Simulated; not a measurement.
# AlGeH2+ (triplet): trial inputs and their diagnosis

1 input is run for AlGeH2+ (triplet) as typed; the log has to tell whether the result can be used and what must change.

The runs use an electronic-structure code, Gaussian basis; the settings change from run to run.

23 further runs of the same task are left out: 2 for a known fault of the program, 9 that didn't finish, 12 set aside as unsound or not needed.

## Step 1: What is computed

The geometry is a PBE0/def2-TZVP stationary point (not a proven minimum) of the parent state, kept for this charge and spin. No spin-orbit coupling is included. 

4 atoms, charge 1, spin multiplicity 3.

Atoms are counted from 1 here; the program's logs count them from 0.

Bond lengths: Ge1–Al2 2.591 Å, Ge1–H3 1.715 Å, Al2–H3 1.819 Å, Al2–H4 1.618 Å. Angles: Al2–Ge1–H3 44.4°, Ge1–Al2–H3 41.3°, Ge1–Al2–H4 102.7°, H3–Al2–H4 144.0°, Ge1–H3–Al2 94.3°.

## Step 2: Attempt 1

The input, in.yaml:

```yaml
crystal:
  periodic: [false, false, false]
  atoms:
    - {symbol: Ge, position_ang: [0.000000, -0.029427, 0.728639]}
    - {symbol: Al, position_ang: [0.000000, 0.088406, -1.859750]}
    - {symbol: H, position_ang: [0.000000, 1.225864, -0.440379]}
    - {symbol: H, position_ang: [0.000000, -1.471647, -2.287408]}
basis:
  gaussian: {orbitals: STO-3G}
total_charge: 1
magnetization: {spin_polarized: true, initial_magnetization: 2}
hamiltonian: {xc: hf, pseudopotentials: {relativity: scalar}}
multiplicity: 3
output: {orbitals: {seedname: orbitals}}
```

Command:

```console
> dft run in.yaml --threads 1 --pin off --events-out ev --progress --plain --max-ram 2393MiB
```

Standard output:

```text
Error: YAML parse error: error: line 13 column 1: unknown field `multiplicity`, expected one of crystal, accuracy, basis, kpoints, hamiltonian, magnetization, projection, total_charge, correlation, batch, efield, external_charges, scf, relax, neb, saddle, md, ramp, phonons, dielectric, real_time, elastic, magnetic_configurations, gw, evaluate, workflow, output, checkpoint, execution
  --> <input>:13:1
   |
11 | magnetization: {spin_polarized: true, initial_magnetization: 2}
12 | hamiltonian: {xc: hf, pseudopotentials: {relativity: scalar}}
13 | multiplicity: 3
   | ^ unknown field `multiplicity`, expected one of crystal, accuracy, basis, kpoints, hamiltonian, magnetization, projection, total_charge, correlation, batch, efield, external_charges, scf, relax, neb, saddle, md, ramp, phonons, dielectric, real_time, elastic, magnetic_configurations, gw, evaluate, workflow, output, checkpoint, execution
14 | output: {orbitals: {seedname: orbitals}}
   |
```

It took 0.03 s on 1 thread of Arm Neoverse V1, shared host.

Diagnosis: The run was refused. The input holds a key that the program doesn't read here. Cure: remove it or spell it as the reference does.

## Step 3: Summary

```tsv
attempt	level	ended	cause	time
1	HF/STO-3G	refused	the input holds a key that the program doesn't read here	0.03 s
```

1 refused.
